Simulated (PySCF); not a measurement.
# C3H11GaO: runs on many settings, part 2 of 2

PySCF 2.14.0. Atoms count from 0. The steps go on from the part before.

## (5) J couplings: LC-wPBE/pcseg-1

What the job is given:

```
{"job": {"kind": "j", "xc": "LC-wPBE", "basis": "pcseg-1"}, "charge": 0, "multiplicity": 1}
C     -1.884581     0.008910     0.598652
C     -0.810249     0.210396    -0.459721
O      0.490440    -0.154168    -0.010108
C      0.725618    -1.544082     0.120452
Ga     1.717679     1.443198     0.472624
H     -2.817020     0.447209     0.254393
H     -2.054483    -1.046081     0.801206
H     -1.581863     0.504226     1.519978
H     -0.724279     1.276939    -0.702299
H     -1.046563    -0.347610    -1.374965
H      0.558774    -2.050174    -0.835836
H      0.088619    -1.986748     0.890024
H      1.770341    -1.649805     0.412918
H      2.913315     0.628340     1.030308
H      1.844694     2.075197    -0.940443
H      0.801960     2.193198     1.478888
```

Level: LC-wPBE/pcseg-1 indirect spin-spin coupling, non-relativistic, gas phase.

Standard output:

```text
coarse grid: 55328 points
cycle   1  E = -2120.3298346658  dE = -1.231e-01  |g| = 4.467e-01  |ddm| = 3.460e+00
cycle   2  E = -2120.3531491307  dE = -2.331e-02  |g| = 3.870e-01  |ddm| = 6.063e-01
cycle   3  E = -2120.3788690669  dE = -2.572e-02  |g| = 6.635e-02  |ddm| = 2.520e-01
cycle   4  E = -2120.3797603285  dE = -8.913e-04  |g| = 2.181e-02  |ddm| = 7.122e-02
cycle   5  E = -2120.3798834578  dE = -1.231e-04  |g| = 3.479e-03  |ddm| = 2.652e-02
cycle   6  E = -2120.3798872605  dE = -3.803e-06  |g| = 7.498e-04  |ddm| = 5.876e-03
final grid: 117216 points
cycle   7  E = -2120.3799038274  dE = -2.594e-07  |g| = 5.376e-04  |ddm| = 2.107e-03
cycle   8  E = -2120.3799038678  dE = -4.038e-08  |g| = 4.102e-04  |ddm| = 8.541e-04
cycle   9  E = -2120.3799039032  dE = -3.541e-08  |g| = 6.801e-05  |ddm| = 3.323e-04
cycle  10  E = -2120.3799039044  dE = -1.219e-09  |g| = 2.953e-05  |ddm| = 8.766e-05
cycle  11  E = -2120.3799039048  dE = -3.379e-10  |g| = 5.557e-06  |ddm| = 6.892e-05
converged SCF energy = -2120.3799039048

Indirect spin-spin couplings (Hz)
  i      j    bonds     total        FC       PSO       DSO        SD
  0 C    1 C    1     46.362    46.693    -0.557     0.226         -
  0 C    2 O    2     -1.131    -1.121     0.015    -0.025         -
  0 C    3 C    3      0.731     0.709     0.021     0.001         -
  0 C    5 H    1    130.857   129.322     0.863     0.672         -
  0 C    6 H    1    127.788   126.195     0.869     0.723         -
  0 C    7 H    1    131.303   129.832     0.731     0.740         -
  0 C    8 H    2     -2.494    -2.521     0.097    -0.070         -
  0 C    9 H    2     -0.532    -0.513     0.125    -0.144         -
  0 C   10 H    4      0.386     0.374     0.146    -0.134         -
  0 C   13 H    4     -0.280    -0.043     0.115    -0.352         -
  0 C   14 H    4     -0.273    -0.128     0.114    -0.260         -
  0 C   15 H    4      0.306     0.148    -0.036     0.194         -
  1 C    2 O    1      6.039     7.745    -1.519    -0.187         -
  1 C    3 C    2     -0.854    -0.633    -0.210    -0.011         -
  1 C    5 H    2      1.204     1.012     0.235    -0.043         -
  1 C    6 H    2     -4.668    -4.610     0.003    -0.061         -
  1 C    7 H    2     -5.432    -5.457     0.027    -0.002         -
  1 C    8 H    1    149.891   148.906    -0.185     1.169         -
  1 C    9 H    1    146.822   145.909    -0.171     1.084         -
  1 C   10 H    3      1.948     1.863     0.023     0.062         -
  1 C   11 H    3      0.871     0.852     0.016     0.004         -
  1 C   12 H    3      7.233     7.415     0.343    -0.525         -
  1 C   13 H    3      2.288     2.758     0.138    -0.607         -
  1 C   14 H    3      0.917     0.894    -0.024     0.047         -
  1 C   15 H    3      0.821     0.764    -0.049     0.106         -
  2 O    3 C    1      4.375     6.114    -1.571    -0.168         -
  2 O    5 H    3     -6.961    -7.100    -0.042     0.181         -
  2 O    6 H    3     -1.117    -0.950    -0.129    -0.037         -
  2 O    7 H    3     -1.317    -1.183     0.002    -0.136         -
  2 O    8 H    2     -8.481    -7.710    -0.612    -0.159         -
  2 O    9 H    2     -1.850    -1.292    -0.523    -0.035         -
  2 O   10 H    2     -2.415    -1.827    -0.586    -0.002         -
  2 O   11 H    2     -2.490    -1.940    -0.546    -0.004         -
  2 O   12 H    2     -6.546    -5.711    -0.742    -0.093         -
  2 O   13 H    2     -6.745    -6.798     0.021     0.032         -
  2 O   14 H    2     -5.930    -6.033     0.055     0.048         -
  2 O   15 H    2     -4.751    -4.844     0.024     0.069         -
  3 C    8 H    3      6.451     6.635     0.356    -0.539         -
  3 C    9 H    3      2.544     2.428     0.042     0.074         -
  3 C   10 H    1    142.543   141.718    -0.027     0.852         -
  3 C   11 H    1    143.172   142.344    -0.041     0.869         -
  3 C   12 H    1    143.372   142.580    -0.078     0.869         -
  3 C   13 H    3      1.095     0.976    -0.019     0.137         -
  3 C   14 H    3      0.382     0.659     0.113    -0.391         -
  3 C   15 H    3      0.514     0.804     0.127    -0.417         -
  5 H    6 H    2    -14.073   -13.607     2.073    -2.539         -
  5 H    7 H    2    -14.760   -14.319     2.053    -2.494         -
  5 H    8 H    3      2.395     2.116     0.220     0.059         -
  5 H    9 H    3      0.307     0.318     0.460    -0.471         -
  5 H   10 H    5     -0.346    -0.073     0.752    -1.025         -
  5 H   11 H    5     -0.523    -0.292     0.715    -0.947         -
  5 H   12 H    5     -0.599    -0.128     1.104    -1.575         -
  5 H   13 H    5     -0.960     0.026     0.597    -1.583         -
  5 H   14 H    5     -0.230     0.104     0.417    -0.751         -
  5 H   15 H    5      0.284    -0.048     0.275     0.058         -
  6 H    7 H    2    -12.457   -12.085     1.985    -2.357         -
  6 H    8 H    3     11.184    11.900     1.825    -2.540         -
  6 H    9 H    3      3.513     3.449     0.252    -0.188         -
  6 H   11 H    5      0.576    -0.329    -1.673     2.578         -
  6 H   12 H    5     -0.349    -0.147     0.711    -0.914         -
  6 H   13 H    5     -0.626    -0.031     0.429    -1.024         -
  6 H   14 H    5     -0.431     0.282     0.647    -1.360         -
  7 H    8 H    3      2.455     2.164     0.325    -0.035         -
  7 H    9 H    3      9.642    10.432     1.858    -2.647         -
  7 H   10 H    5     -0.370    -0.032     0.948    -1.286         -
  7 H   11 H    5      0.266    -0.035    -0.316     0.617         -
  7 H   12 H    5     -0.174     0.055     0.639    -0.869         -
  7 H   13 H    5     -0.929    -0.005     0.084    -1.008         -
  7 H   14 H    5     -0.942     0.004     0.254    -1.200         -
  7 H   15 H    5      1.318    -0.182    -0.911     2.411         -
  8 H    9 H    2    -12.598   -12.576     1.563    -1.585         -
  8 H   10 H    4     -0.492    -0.155     1.106    -1.444         -
  8 H   11 H    4     -1.037    -0.530     1.362    -1.868         -
  8 H   12 H    4     -0.207     0.390     1.396    -1.992         -
  8 H   13 H    4     -2.396     0.347     0.414    -3.157         -
  8 H   14 H    4      0.612    -0.657    -0.875     2.143         -
  8 H   15 H    4      0.567    -0.366    -0.676     1.608         -
  9 H   10 H    4      0.685    -0.048    -1.090     1.823         -
  9 H   11 H    4      0.338     0.388     0.419    -0.469         -
  9 H   12 H    4     -0.697    -0.277     1.211    -1.630         -
  9 H   13 H    4     -0.444     0.719     0.734    -1.897         -
  9 H   15 H    4     -0.887    -0.266     0.829    -1.450         -
 10 H   11 H    2     -7.921    -7.525     1.870    -2.266         -
 10 H   12 H    2    -12.988   -12.649     1.888    -2.228         -
 10 H   13 H    4     -0.249    -0.126     0.580    -0.703         -
 10 H   14 H    4     -0.434    -0.078     0.372    -0.728         -
 10 H   15 H    4     -0.609     0.511     0.827    -1.947         -
 11 H   12 H    2    -12.687   -12.394     1.865    -2.157         -
 11 H   14 H    4     -0.957     0.231     0.808    -1.997         -
 11 H   15 H    4     -0.534    -0.144     0.317    -0.707         -
 12 H   13 H    4      1.181    -0.554    -0.969     2.703         -
 12 H   14 H    4     -0.957     0.151     0.221    -1.329         -
 12 H   15 H    4     -1.328     0.096     0.327    -1.751         -
 13 H   14 H    2      8.409    13.403     0.363    -5.357         -
 13 H   15 H    2      8.054    13.014     0.345    -5.306         -
 14 H   15 H    2     10.647    15.273     0.337    -4.964         -
```

It took 25 s on 1 thread of Arm Neoverse V2, shared host; peak memory 0.68 GiB.

This basis has no tight s functions, so the Fermi-contact terms are rough.

A choice of the couplings up to four bonds, sorted by the number of bonds, with means over like pairs; isotopes 13C, 1H, 17O:

```csv
pair,bonds,J (Hz),Fermi contact (Hz)
C1–H8,1,148.4,147.4
C3–H10,1,143.0,142.2
C0–H5,1,130.0,128.4
C0–C1,1,46.4,46.7
C1–O2,1,6.0,7.7
O2–C3,1,4.4,6.1
H5–H6,2,-13.8,-13.3
H8–H9,2,-12.6,-12.6
H10–H11,2,-11.2,-10.9
H13–H14,2,9.0,13.9
O2–H13,2,-5.8,-5.9
O2–H8,2,-5.2,-4.5
O2–H10,2,-3.8,-3.2
C1–H5,2,-3.0,-3.0
C0–H8,2,-1.5,-1.5
H5–H8,3,4.9,5.1
C3–H8,3,4.5,4.5
C1–H10,3,3.4,3.4
O2–H5,3,-3.1,-3.1
C1–H13,3,1.3,1.5
```

The spin-dipole term was not solved, so all couplings lack that part.

The response was solved for the nuclei of C, H alone, so couplings that need other nuclei can be missing.

Quadrupole couplings from the field gradients of the same density:

```csv
atom,isotope,eQq/h (MHz),η
Ga4,69Ga,126.0,0.03
O2,17O,12.3,0.67
```

Joined with the shifts from before (KT2/3-21G, unscaled), the couplings predict the line list below for 600 MHz. Couplings to quadrupolar nuclei are left out.

1H NMR δ 5.73 (br, 3H), 4.36 (q, J = 4.9 Hz, 2H), 4.00 (s, 3H), 1.45 (t, J = 4.9 Hz, 3H). The letters are first-order; like nuclei with unlike couplings give more lines.

## (6) NMR shieldings: PBE0/6-311G**

Settings changed since step 5:

```diff
@@ -1,2 +1,2 @@
-{"job": {"kind": "j", "xc": "LC-wPBE", "basis": "pcseg-1"}, "charge": 0, "multiplicity": 1}
+{"job": {"kind": "nmr", "xc": "PBE0", "basis": "6-311G**", "pop": false, "scf": {"aux": "def2-qzvpp-jkfit"}}, "charge": 0, "multiplicity": 1}
 C     -1.884581     0.008910     0.598652
```

Level: GIAO PBE0/6-311G** NMR shielding, non-relativistic, gas phase.

Standard output:

```text
final grid: 117216 points
cycle   1  E = -2120.4107528432  dE = -1.311e+00  |g| = 1.538e+00  |ddm| = 2.790e+00
cycle   2  E = -2120.3363659619  dE =  7.439e-02  |g| = 1.403e+00  |ddm| = 8.992e-01
cycle   3  E = -2120.4911054985  dE = -1.547e-01  |g| = 4.084e-01  |ddm| = 6.768e-01
cycle   4  E = -2120.5067982691  dE = -1.569e-02  |g| = 7.330e-02  |ddm| = 1.814e-01
cycle   5  E = -2120.5077544883  dE = -9.562e-04  |g| = 1.361e-02  |ddm| = 4.590e-02
cycle   6  E = -2120.5077777004  dE = -2.321e-05  |g| = 4.512e-03  |ddm| = 9.889e-03
cycle   7  E = -2120.5077816737  dE = -3.973e-06  |g| = 7.251e-04  |ddm| = 2.982e-03
cycle   8  E = -2120.5077817909  dE = -1.172e-07  |g| = 9.402e-05  |ddm| = 5.888e-04
cycle   9  E = -2120.5077817933  dE = -2.353e-09  |g| = 1.842e-05  |ddm| = 1.040e-04
cycle  10  E = -2120.5077817933  dE = -9.459e-11  |g| = 3.286e-06  |ddm| = 2.119e-05
converged SCF energy = -2120.5077817933

GIAO shielding tensors (ppm)
atom      isotropic    diamagn.    paramagn.     s11        s22        s33       span
  0 C      177.115     246.969     -69.854    158.892    181.549    190.903     32.010
  1 C      117.146     245.909    -128.763     84.175     95.624    171.640     87.465
  2 O      326.361     393.478     -67.118    284.752    314.207    380.123     95.370
  3 C      131.671     244.956    -113.285     93.765    112.310    188.938     95.173
  4 Ga    1431.346    2639.094   -1207.747   1324.316   1395.671   1574.052    249.736
  5 H       31.141      29.453       1.687     27.199     27.994     38.228     11.029
  6 H       30.533      30.687      -0.154     26.070     29.781     35.749      9.679
  7 H       30.549      30.278       0.271     26.134     30.043     35.469      9.336
  8 H       27.546      31.767      -4.220     22.049     28.576     32.015      9.966
  9 H       28.422      31.781      -3.359     23.708     28.303     33.254      9.546
 10 H       28.936      30.260      -1.324     25.292     25.967     35.550     10.258
 11 H       28.277      30.802      -2.525     23.980     26.542     34.310     10.329
 12 H       27.988      30.144      -2.156     23.049     27.080     33.836     10.787
 13 H       27.026      29.594      -2.568     19.976     24.407     36.693     16.717
 14 H       26.892      29.506      -2.614     20.145     24.041     36.491     16.345
 15 H       26.871      29.706      -2.835     19.796     24.928     35.888     16.092
```

Run time: 17 s. Hardware: 1 thread of Arm Neoverse V2, shared host; peak memory 0.91 GiB.

Key values: δ C1 73.2, C3 58.7, C0 13.3, O2 17.0, H13 5.15, H8 4.10 ppm (means over like atoms).

## (7) Comparing the runs: electronic excitations

Excitations and ground-state properties, with basis size and wall time:

```csv
run,lowest singlet (eV),brightest (eV),f,gap (eV),α (Å³),μ (D),functions,time
OPBE/def2-SVPD,5.75,6.87,0.042,5.72,11.40,4.70,209,32 s
BLYP/pcSseg-1 in chloroform,6.06,7.04,0.035,5.95,12.81,5.67,164,22 s
```

## (8) Run by run: NMR shifts

Shifts (ppm) of some atoms, chosen among heavy atoms and hydrogens apart, means over like atoms, with basis size and wall time:

```csv
run,C1,C3,C0,H13,H8,H10,O2,functions,time
KT2/3-21G,67.1,54.4,13.0,5.73,4.36,4.00,-22.2,80,9.8 s
PBE0/6-311G**,73.2,58.7,13.3,5.15,4.10,3.68,17.0,182,17 s
```

## (9) Results

What follows sums up all 2 parts.

| quantity | value |
| --- | --- |
| lowest singlet (OPBE/def2-SVPD) | 5.75 eV (215 nm), f = 0.021 |
| brightest single state of those computed | state 9, 6.87 eV, f = 0.042 |
| lowest triplet | 5.56 eV |
| 13C shifts against TMS (KT2/3-21G) | 67.1, 54.4, 13.0 ppm |
| 1H shifts against TMS (KT2/3-21G, means over atoms taken as alike) | 5.73, 4.36, 4.00, 1.45 ppm |
| 17O shifts against H2O (KT2/3-21G) | -22.2 ppm |
| shieldings of Ga (KT2/3-21G) | Ga4 1956.2 ppm |
| largest coupling of the table (LC-wPBE/pcseg-1) | 1J(C,H) C1–H8, 148.4 Hz |
| range of the lowest singlet | 5.75 to 6.06 eV |
| range of the shift of O2 | -22.2 to 17.0 ppm |

Single values in the summary come from the first run of each kind that ended normally (OPBE/def2-SVPD; KT2/3-21G; LC-wPBE/pcseg-1), which need not be the best level. The first singlet state (HOMO→LUMO 0.99) lies at 5.75 eV and is weak; of the 12 states computed, the strongest absorption comes from state 9 at 6.87 eV. The lowest triplet lies 0.19 eV below the lowest singlet (triplets in Tamm-Dancoff, singlets in full TDDFT). States above −ε(HOMO) lie where TDDFT describes them poorly and they hang on the basis; the brightest is among them. At KT2/3-21G: The widest tensor belongs to Ga4: span 252 ppm, with a paramagnetic part of -669 ppm. Of the pairs tabulated at LC-wPBE/pcseg-1, C1–H8 (mean over like pairs) couples most strongly (148.4 Hz; Fermi contact 147.4 Hz). Couplings across rotatable bonds belong to this one conformer; where others are populated, the observed values are averages. The lowest singlet runs from 5.75 eV (OPBE/def2-SVPD) to 6.06 eV (BLYP/pcSseg-1 in chloroform), while the orbital gap spans 5.72 to 5.95 eV. The lowest state need not be the same one in every run. The runs solved for a few states only, so the brightest column depends on that window. Among the atoms with a shift in every run: In ppm, O2 moves most: its shift spreads over 39.2 ppm, from -22.2 (KT2/3-21G) to 17.0 (PBE0/6-311G**). Part of that comes from the computed reference. Spin-orbit coupling is left out, which matters for shieldings and couplings at and beside the heavy atoms. Couplings from bases without tight functions are rough.
